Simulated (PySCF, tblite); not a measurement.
# C6H8F+: Lewis adducts, part 2 of 4

tblite 0.8.0 and PySCF 2.14.0. Atoms count from 0. The steps go on from the part before.

## Step 12: Single point (C6H9F): wB97X-D3(BJ)/ma-def2-SVP

Geometry: PBE0-D3(BJ)/def2-SVP.

Job settings and geometry (Å):

```
{"job": {"kind": "sp", "xc": "wB97X", "basis": "ma-def2-SVP", "d3": "d3bj", "grid": 2}, "charge": 0, "multiplicity": 1}
C     -2.254160     0.193428    -1.484382
C     -1.341751     0.537278    -0.764727
C     -0.229060     0.935903     0.098979
C     -0.528666     0.635876     1.571566
C      1.095319     0.327319    -0.397216
C      1.153221    -1.181067    -0.428188
F      1.168381    -1.704164     0.846583
H     -3.067746    -0.102076    -2.120004
H     -1.435994     1.164901     1.896238
H     -0.671177    -0.439880     1.735051
H      0.311068     0.963963     2.202346
H      1.919983     0.702159     0.231468
H      1.286969     0.686361    -1.421650
H      0.282010    -1.596670    -0.963053
H      2.070259    -1.516091    -0.941879
H     -0.125889     2.031053    -0.005557
```

What it wrote:

```text
coarse grid: 13184 points
cycle   1  E = -333.6226152564  dE =  8.975e-01  |g| = 5.129e-01  |ddm| = 4.987e+00
cycle   2  E = -333.6430823327  dE = -2.047e-02  |g| = 4.876e-01  |ddm| = 1.310e+00
cycle   3  E = -333.6815968357  dE = -3.851e-02  |g| = 6.007e-02  |ddm| = 5.213e-01
cycle   4  E = -333.6822758122  dE = -6.790e-04  |g| = 2.345e-02  |ddm| = 1.574e-01
cycle   5  E = -333.6823989932  dE = -1.232e-04  |g| = 8.873e-03  |ddm| = 6.320e-02
cycle   6  E = -333.6824165585  dE = -1.757e-05  |g| = 2.628e-03  |ddm| = 1.635e-02
cycle   7  E = -333.6824182917  dE = -1.733e-06  |g| = 3.632e-04  |ddm| = 5.975e-03
final grid: 127200 points
cycle   8  E = -333.7267074545  dE = -2.099e-05  |g| = 3.138e-03  |ddm| = 5.962e-02
cycle   9  E = -333.7267082229  dE = -7.685e-07  |g| = 2.736e-03  |ddm| = 8.854e-03
cycle  10  E = -333.7267094397  dE = -1.217e-06  |g| = 3.240e-04  |ddm| = 2.724e-03
cycle  11  E = -333.7267094587  dE = -1.896e-08  |g| = 1.494e-04  |ddm| = 8.395e-04
cycle  12  E = -333.7267094642  dE = -5.558e-09  |g| = 1.889e-05  |ddm| = 3.751e-04
converged SCF energy = -333.7267094642
```

It took 8.6 s on 1 thread of Arm Neoverse V1, shared host; peak memory 0.92 GiB.

## Step 13: Single point (C6H9F): wB97X-D3(BJ)/ma-def2-SVP in dichloromethane

Geometry: PBE0-D3(BJ)/def2-SVP.

Settings changed since step 12:

```diff
@@ -1,2 +1,2 @@
-{"job": {"kind": "sp", "xc": "wB97X", "basis": "ma-def2-SVP", "d3": "d3bj", "grid": 2}, "charge": 0, "multiplicity": 1}
+{"job": {"kind": "sp", "xc": "wB97X", "basis": "ma-def2-SVP", "d3": "d3bj", "grid": 2, "solvent": "dichloromethane"}, "charge": 0, "multiplicity": 1}
 C     -2.254160     0.193428    -1.484382
```

What it wrote:

```text
final grid: 127200 points
cycle   1  E = -333.7332557894  dE = -5.682e-04  |g| = 1.347e-02  |ddm| = 3.787e-01
cycle   2  E = -333.7333009459  dE = -4.516e-05  |g| = 1.032e-02  |ddm| = 1.022e-01
cycle   3  E = -333.7333198204  dE = -1.887e-05  |g| = 2.472e-03  |ddm| = 2.247e-02
cycle   4  E = -333.7333221302  dE = -2.310e-06  |g| = 8.169e-04  |ddm| = 2.019e-02
cycle   5  E = -333.7333224099  dE = -2.798e-07  |g| = 1.832e-04  |ddm| = 5.861e-03
cycle   6  E = -333.7333224200  dE = -1.010e-08  |g| = 8.832e-05  |ddm| = 6.619e-04
cycle   7  E = -333.7333224225  dE = -2.515e-09  |g| = 2.509e-05  |ddm| = 3.043e-04
converged SCF energy = -333.7333224225
```

It took 8.7 s on 1 thread of Arm Neoverse V1, shared host; peak memory 1.1 GiB.

## Step 14: Single point (C₆H₈F+): wB97X-D3(BJ)/ma-def2-SVP in dichloromethane

Geometry: PBE0-D3(BJ)/def2-SVP.

Job settings and geometry (Å):

```
{"job": {"kind": "sp", "xc": "wB97X", "basis": "ma-def2-SVP", "d3": "d3bj", "grid": 2, "solvent": "dichloromethane"}, "charge": 1, "multiplicity": 1}
C     -2.353680     0.621034    -1.536811
C     -1.405598     0.559167    -0.768062
C     -0.328992     0.509869     0.104263
C     -0.540113     0.597115     1.544422
C      1.019000     0.249071    -0.428620
C      1.316036    -1.276059    -0.371842
F      1.271476    -1.706344     0.915468
H     -3.195823     0.675917    -2.214648
H     -1.574111     0.791766     1.846424
H     -0.184823    -0.381848     1.943102
H      0.164842     1.320437     1.991947
H      1.777702     0.754934     0.187655
H      1.107013     0.562599    -1.478737
H      0.589692    -1.843558    -0.974399
H      2.329815    -1.420678    -0.777281
```

What it wrote:

```text
final grid: 121832 points
cycle   1  E = -332.8795232522  dE = -6.791e-04  |g| = 2.174e-02  |ddm| = 3.831e-01
cycle   2  E = -332.8795391355  dE = -1.588e-05  |g| = 2.248e-02  |ddm| = 8.287e-02
cycle   3  E = -332.8796511111  dE = -1.120e-04  |g| = 2.615e-03  |ddm| = 2.863e-02
cycle   4  E = -332.8796539128  dE = -2.802e-06  |g| = 1.371e-03  |ddm| = 1.169e-02
cycle   5  E = -332.8796544884  dE = -5.756e-07  |g| = 3.336e-04  |ddm| = 3.342e-03
cycle   6  E = -332.8796545373  dE = -4.897e-08  |g| = 1.235e-04  |ddm| = 9.124e-04
cycle   7  E = -332.8796545480  dE = -1.066e-08  |g| = 5.074e-05  |ddm| = 4.391e-04
cycle   8  E = -332.8796545511  dE = -3.101e-09  |g| = 1.606e-05  |ddm| = 2.692e-04
converged SCF energy = -332.8796545511
```

Wall time 8.2 s (1 thread of Arm Neoverse V1, shared host); peak memory 1 GiB.

## Step 15: Geometry optimisation with GFN2-xTB

This step treats C6H8F2, `C#C[C@](C)(F)CCF`.

Job settings and geometry (Å):

```
{"job": {"kind": "relax", "xc": "GFN2-xTB", "basis": "xTB"}, "charge": 0, "multiplicity": 1}
C     -2.337400     0.614900    -1.542100
C     -1.416300     0.567800    -0.791100
C     -0.311500     0.502300     0.107500
C     -0.542600     0.611700     1.523800
C      1.015800     0.245200    -0.417300
C      1.305000    -1.277800    -0.380600
F      1.271900    -1.700500     0.904500
H     -3.184400     0.684900    -2.209600
H     -1.565100     0.784900     1.845200
H     -0.194200    -0.384500     1.948400
H      0.157900     1.316500     1.985100
H      1.769200     0.748200     0.187500
H      1.095800     0.564900    -1.462100
H      0.597100    -1.845500    -0.983300
H      2.322300    -1.403800    -0.776800
F     -0.174300     1.816700    -0.241600
```

What it wrote:

```text
step      E/eV     max force
  0    -713.83914    7.246
  1    -715.14674    3.167
  2    -715.67012    2.285
  3    -715.73736    6.500
  4    -715.91686    1.389
  5    -715.95853    0.479
  6    -715.98430    0.408
  7    -716.01920    0.609
  8    -716.03910    0.443
  9    -716.05687    0.245
 10    -716.06936    0.235
 11    -716.08105    0.316
 12    -716.09221    0.377
 13    -716.10563    0.378
 14    -716.12214    0.324
 15    -716.14143    0.397
 16    -716.16142    0.386
 17    -716.17982    0.359
 18    -716.19439    0.291
 19    -716.20572    0.258
 20    -716.21522    0.268
 21    -716.22237    0.220
 22    -716.22751    0.189
 23    -716.23184    0.171
 24    -716.23578    0.197
 25    -716.23904    0.550
 26    -716.24289    0.193
 27    -716.24727    0.171
 28    -716.25015    0.187
 29    -716.25355    0.187
 30    -716.25624    0.192
 31    -716.25964    0.153
 32    -716.26335    0.174
 33    -716.26721    0.191
 34    -716.27103    0.225
 35    -716.27484    0.196
 36    -716.27762    0.114
 37    -716.27967    0.105
 38    -716.28160    0.105
 39    -716.28359    0.118
 40    -716.28560    0.123
 41    -716.28728    0.104
 42    -716.28837    0.070
 43    -716.28903    0.088
 44    -716.28958    0.094
 45    -716.29021    0.084
 46    -716.29088    0.086
 47    -716.29148    0.062
 48    -716.29198    0.059
 49    -716.29240    0.050
 50    -716.29277    0.042
 51    -716.29300    0.037
 52    -716.29320    0.038
 53    -716.29337    0.036
 54    -716.29353    0.038
 55    -716.29367    0.041
 56    -716.29382    0.050
 57    -716.29402    0.051
 58    -716.29432    0.051
 59    -716.29468    0.050
 60    -716.29504    0.049
 61    -716.29533    0.046
 62    -716.29557    0.046
 63    -716.29580    0.042
 64    -716.29599    0.029
 65    -716.29612    0.027
 66    -716.29621    0.025
 67    -716.29630    0.026
 68    -716.29637    0.024
 69    -716.29644    0.023
 70    -716.29649    0.018
 71    -716.29653    0.016
 72    -716.29656    0.014
 73    -716.29659    0.013
 74    -716.29664    0.018
 75    -716.29671    0.024
 76    -716.29679    0.024
 77    -716.29685    0.025
 78    -716.29689    0.023
 79    -716.29694    0.019
 80    -716.29702    0.022
 81    -716.29711    0.022
 82    -716.29717    0.013
 83    -716.29720    0.011
 84    -716.29721    0.014
 85    -716.29723    0.010
```

Relaxation path: (not every step is listed)

```csv
step,energy from step 0 (eV),largest force (eV/Å)
0,0.0000,7.2461
1,-1.3076,3.1667
2,-1.8310,2.2852
3,-1.8982,6.5004
4,-2.0777,1.3890
5,-2.1194,0.4786
6,-2.1452,0.4079
7,-2.1801,0.6092
8,-2.2000,0.4431
15,-2.3023,0.3970
22,-2.3884,0.1888
29,-2.4144,0.1866
36,-2.4385,0.1136
43,-2.4499,0.0877
50,-2.4536,0.0418
57,-2.4549,0.0512
64,-2.4568,0.0290
71,-2.4574,0.0164
78,-2.4577,0.0230
80,-2.4579,0.0221
81,-2.4580,0.0225
82,-2.4580,0.0132
83,-2.4581,0.0108
84,-2.4581,0.0139
85,-2.4581,0.0102
```

Close pairs (by a distance rule), those that changed most:

```csv
bond,before (Å),after (Å),change (Å)
C2–C4,1.450,1.539,+0.088
C2–C3,1.439,1.525,+0.085
C3–H9,1.138,1.086,-0.052
C2–F15,1.367,1.402,+0.035
C1–C2,1.426,1.458,+0.032
C0–H7,1.081,1.049,-0.031
C4–C5,1.551,1.521,-0.029
C5–F6,1.353,1.375,+0.022
```

The next job starts from the end point, and lists it.

## Step 16: Harmonic vibrations with GFN2-xTB

Job settings and geometry (Å):

```
{"job": {"kind": "ir", "xc": "GFN2-xTB", "basis": "xTB"}, "charge": 0, "multiplicity": 1}
C     -2.203973     0.201039    -1.511938
C     -1.304013     0.511925    -0.787159
C     -0.210764     0.932344     0.080332
C     -0.522488     0.622843     1.540256
C      1.123563     0.334201    -0.398119
C      1.127150    -1.185557    -0.463873
F      1.213309    -1.738785     0.791985
H     -2.995725    -0.086696    -2.137484
H     -1.436418     1.133253     1.835014
H     -0.650107    -0.446194     1.678874
H      0.294701     0.968949     2.168823
H      1.916025     0.671520     0.273435
H      1.329146     0.722599    -1.397856
H      0.207734    -1.571214    -0.917461
H      2.000099    -1.546643    -1.016750
F     -0.078893     2.322469    -0.040602
```

What it wrote:

```text
mode    cm-1     km/mol
  1      46.3      5.05
  2     117.4      5.44
  3     133.4      1.45
  4     158.0      2.44
  5     207.0      2.00
  6     243.9      0.32
  7     295.4      2.17
  8     350.8      5.18
  9     386.6      1.25
 10     471.8     13.10
 11     489.3      1.50
 12     533.8     17.31
 13     668.5     21.84
 14     681.5      8.96
 15     717.6      8.62
 16     874.3      7.26
 17     900.0     54.30
 18     913.2      1.45
 19     990.1     15.39
 20    1012.4      8.78
 21    1087.7     19.20
 22    1102.2     88.95
 23    1137.3     39.62
 24    1183.8     41.11
 25    1233.8      4.12
 26    1258.9     21.95
 27    1321.7      3.58
 28    1335.6     18.01
 29    1399.0     11.61
 30    1442.2      1.50
 31    1451.2      3.04
 32    1470.1      5.39
 33    1481.0      4.15
 34    2283.0      0.29
 35    2946.7     18.56
 36    2954.4     26.91
 37    2992.6     19.99
 38    2998.4     15.49
 39    3046.1     20.75
 40    3049.7     15.26
 41    3070.8      6.74
 42    3394.2      6.20
ZPE 321.985  H(298)-E 348.805  G(298)-E 233.693 kJ/mol  S 386.09 J/(mol K)
```

Which atoms move in the most intense modes:

```csv
cm⁻¹,km/mol,atoms
668,21.8,"H7 80 %, C0 11 %"
900,54.3,"C2 33 %, F15 21 %, H9 18 %"
1102,89.0,"C2 30 %, H9 18 %, C5 11 %, C3 11 %"
1137,39.6,"H11 25 %, C2 19 %, C5 15 %"
1184,41.1,"C2 47 %, H13 10 %"
1259,21.9,"C2 39 %, H12 23 %, H11 15 %"
2954,26.9,"H14 80 %, H13 14 %"
3046,20.8,"H10 80 %, H8 12 %"
```

## Step 17: Relaxing the molecule at PBE0-D3(BJ)/def2-SVP

This step treats C6H8F2, `C#C[C@](C)(F)CCF`.

Settings changed since step 16:

```diff
@@ -1,2 +1,2 @@
-{"job": {"kind": "ir", "xc": "GFN2-xTB", "basis": "xTB"}, "charge": 0, "multiplicity": 1}
+{"job": {"xc": "PBE0", "basis": "def2-SVP", "d3": "d3bj", "grid": 1, "kind": "geom"}, "charge": 0, "multiplicity": 1}
 C     -2.203973     0.201039    -1.511938
```

What it wrote:

```text
step   0  E = -432.27385213  max force = 0.016029
step   1  E = -432.27613368  max force = 0.003800
step   2  E = -432.27619269  max force = 0.002892
step   3  E = -432.27631557  max force = 0.000661
step   4  E = -432.27633835  max force = 0.000306
step   5  E = -432.27634607  max force = 0.000260
optimisation converged
```

It took 58 s on 1 thread of Arm Neoverse V1, shared host; peak memory 0.63 GiB.

Step by step:

```csv
step,energy from step 0 (eV),largest force component (eV/Å)
0,0.0000,0.8242
1,-0.0621,0.1954
2,-0.0637,0.1487
3,-0.0670,0.0340
4,-0.0677,0.0157
5,-0.0679,0.0134
```

Close pairs (by a distance rule), those that changed most:

```csv
bond,before (Å),after (Å),change (Å)
C0–H7,1.049,1.074,+0.025
C0–C1,1.197,1.210,+0.013
C1–C2,1.458,1.471,+0.013
C4–C5,1.521,1.508,-0.013
C3–H10,1.088,1.099,+0.012
C3–H9,1.086,1.097,+0.011
C2–F15,1.402,1.390,-0.011
C3–H8,1.088,1.098,+0.011
```

The final coordinates are the input of the step that follows.

```csv
at the end point,value
point group (found at 0.08 Å tolerance),C1
"rotational constants (GHz, main isotopes)","2.592, 1.530, 1.290"
dipole moment (D),1.53
```

## Step 18: Single point (C6H8F2): wB97X-D3(BJ)/ma-def2-SVP

Geometry: PBE0-D3(BJ)/def2-SVP.

Job settings and geometry (Å):

```
{"job": {"kind": "sp", "xc": "wB97X", "basis": "ma-def2-SVP", "d3": "d3bj", "grid": 2}, "charge": 0, "multiplicity": 1}
C     -2.246792     0.142459    -1.482110
C     -1.330399     0.511688    -0.783528
C     -0.207297     0.933944     0.066979
C     -0.509352     0.679729     1.533974
C      1.102262     0.300926    -0.413515
C      1.148804    -1.206257    -0.434342
F      1.121557    -1.723401     0.841788
H     -3.067588    -0.169902    -2.101179
H     -1.416069     1.228343     1.822935
H     -0.651880    -0.391505     1.720812
H      0.334226     1.032894     2.143944
H      1.914604     0.689855     0.221244
H      1.283362     0.669637    -1.435463
H      0.293515    -1.620280    -0.995083
H      2.079770    -1.543487    -0.918877
F     -0.041741     2.305228    -0.092827
```

What it wrote:

```text
coarse grid: 13648 points
cycle   1  E = -432.7268551102  dE =  1.131e+00  |g| = 7.196e-01  |ddm| = 5.060e+00
cycle   2  E = -432.7430157766  dE = -1.616e-02  |g| = 7.490e-01  |ddm| = 2.059e+00
cycle   3  E = -432.8335936000  dE = -9.058e-02  |g| = 7.469e-02  |ddm| = 9.215e-01
cycle   4  E = -432.8345758887  dE = -9.823e-04  |g| = 3.590e-02  |ddm| = 1.723e-01
cycle   5  E = -432.8348592173  dE = -2.833e-04  |g| = 1.336e-02  |ddm| = 8.109e-02
cycle   6  E = -432.8348990672  dE = -3.985e-05  |g| = 3.228e-03  |ddm| = 2.364e-02
cycle   7  E = -432.8349017571  dE = -2.690e-06  |g| = 4.664e-04  |ddm| = 7.946e-03
final grid: 133432 points
cycle   8  E = -432.8959367143  dE = -2.722e-05  |g| = 3.837e-03  |ddm| = 7.180e-02
cycle   9  E = -432.8959376532  dE = -9.389e-07  |g| = 3.462e-03  |ddm| = 1.064e-02
cycle  10  E = -432.8959394822  dE = -1.829e-06  |g| = 3.992e-04  |ddm| = 3.414e-03
cycle  11  E = -432.8959395125  dE = -3.025e-08  |g| = 1.830e-04  |ddm| = 1.006e-03
cycle  12  E = -432.8959395210  dE = -8.469e-09  |g| = 4.536e-05  |ddm| = 5.470e-04
converged SCF energy = -432.8959395210
```

Run time: 10 s. Hardware: 1 thread of Arm Neoverse V1, shared host; peak memory 0.93 GiB.

## Step 19: Single point (C6H8F2): wB97X-D3(BJ)/ma-def2-SVP in dichloromethane

Geometry: PBE0-D3(BJ)/def2-SVP.

Settings changed since step 18:

```diff
@@ -1,2 +1,2 @@
-{"job": {"kind": "sp", "xc": "wB97X", "basis": "ma-def2-SVP", "d3": "d3bj", "grid": 2}, "charge": 0, "multiplicity": 1}
+{"job": {"kind": "sp", "xc": "wB97X", "basis": "ma-def2-SVP", "d3": "d3bj", "grid": 2, "solvent": "dichloromethane"}, "charge": 0, "multiplicity": 1}
 C     -2.246792     0.142459    -1.482110
```

What it wrote:

```text
final grid: 133432 points
cycle   1  E = -432.9042383881  dE = -6.986e-04  |g| = 1.663e-02  |ddm| = 4.638e-01
cycle   2  E = -432.9042840466  dE = -4.566e-05  |g| = 1.474e-02  |ddm| = 1.162e-01
cycle   3  E = -432.9043249023  dE = -4.086e-05  |g| = 2.598e-03  |ddm| = 2.733e-02
cycle   4  E = -432.9043278825  dE = -2.980e-06  |g| = 9.968e-04  |ddm| = 2.622e-02
cycle   5  E = -432.9043281856  dE = -3.030e-07  |g| = 3.995e-04  |ddm| = 5.154e-03
cycle   6  E = -432.9043282265  dE = -4.092e-08  |g| = 8.683e-05  |ddm| = 8.977e-04
cycle   7  E = -432.9043282308  dE = -4.290e-09  |g| = 2.515e-05  |ddm| = 4.379e-04
converged SCF energy = -432.9043282308
```

Wall time 10 s (1 thread of Arm Neoverse V1, shared host); peak memory 1.1 GiB.

## Step 20: Single point (F−): wB97X-D3(BJ)/ma-def2-SVP in dichloromethane

Geometry: atom.

Job settings and geometry (Å):

```
{"job": {"kind": "sp", "xc": "wB97X", "basis": "ma-def2-SVP", "d3": "d3bj", "grid": 2, "solvent": "dichloromethane"}, "charge": -1, "multiplicity": 1}
F      0.000000     0.000000     0.000000
```

What it wrote:

```text
final grid: 11608 points
cycle   1  E = -99.9119954606  dE = -1.845e-04  |g| = 1.813e-02  |ddm| = 4.365e-02
cycle   2  E = -99.9119786716  dE =  1.679e-05  |g| = 1.981e-02  |ddm| = 1.652e-02
cycle   3  E = -99.9120409983  dE = -6.233e-05  |g| = 1.546e-03  |ddm| = 1.013e-02
cycle   4  E = -99.9120413358  dE = -3.375e-07  |g| = 1.779e-05  |ddm| = 8.029e-04
cycle   5  E = -99.9120413359  dE = -1.392e-10  |g| = 1.284e-07  |ddm| = 3.042e-05
converged SCF energy = -99.9120413359
```

Wall time 0.08 s (1 thread of Arm Neoverse V1, shared host).

(Part 2 of 4 ends here.)
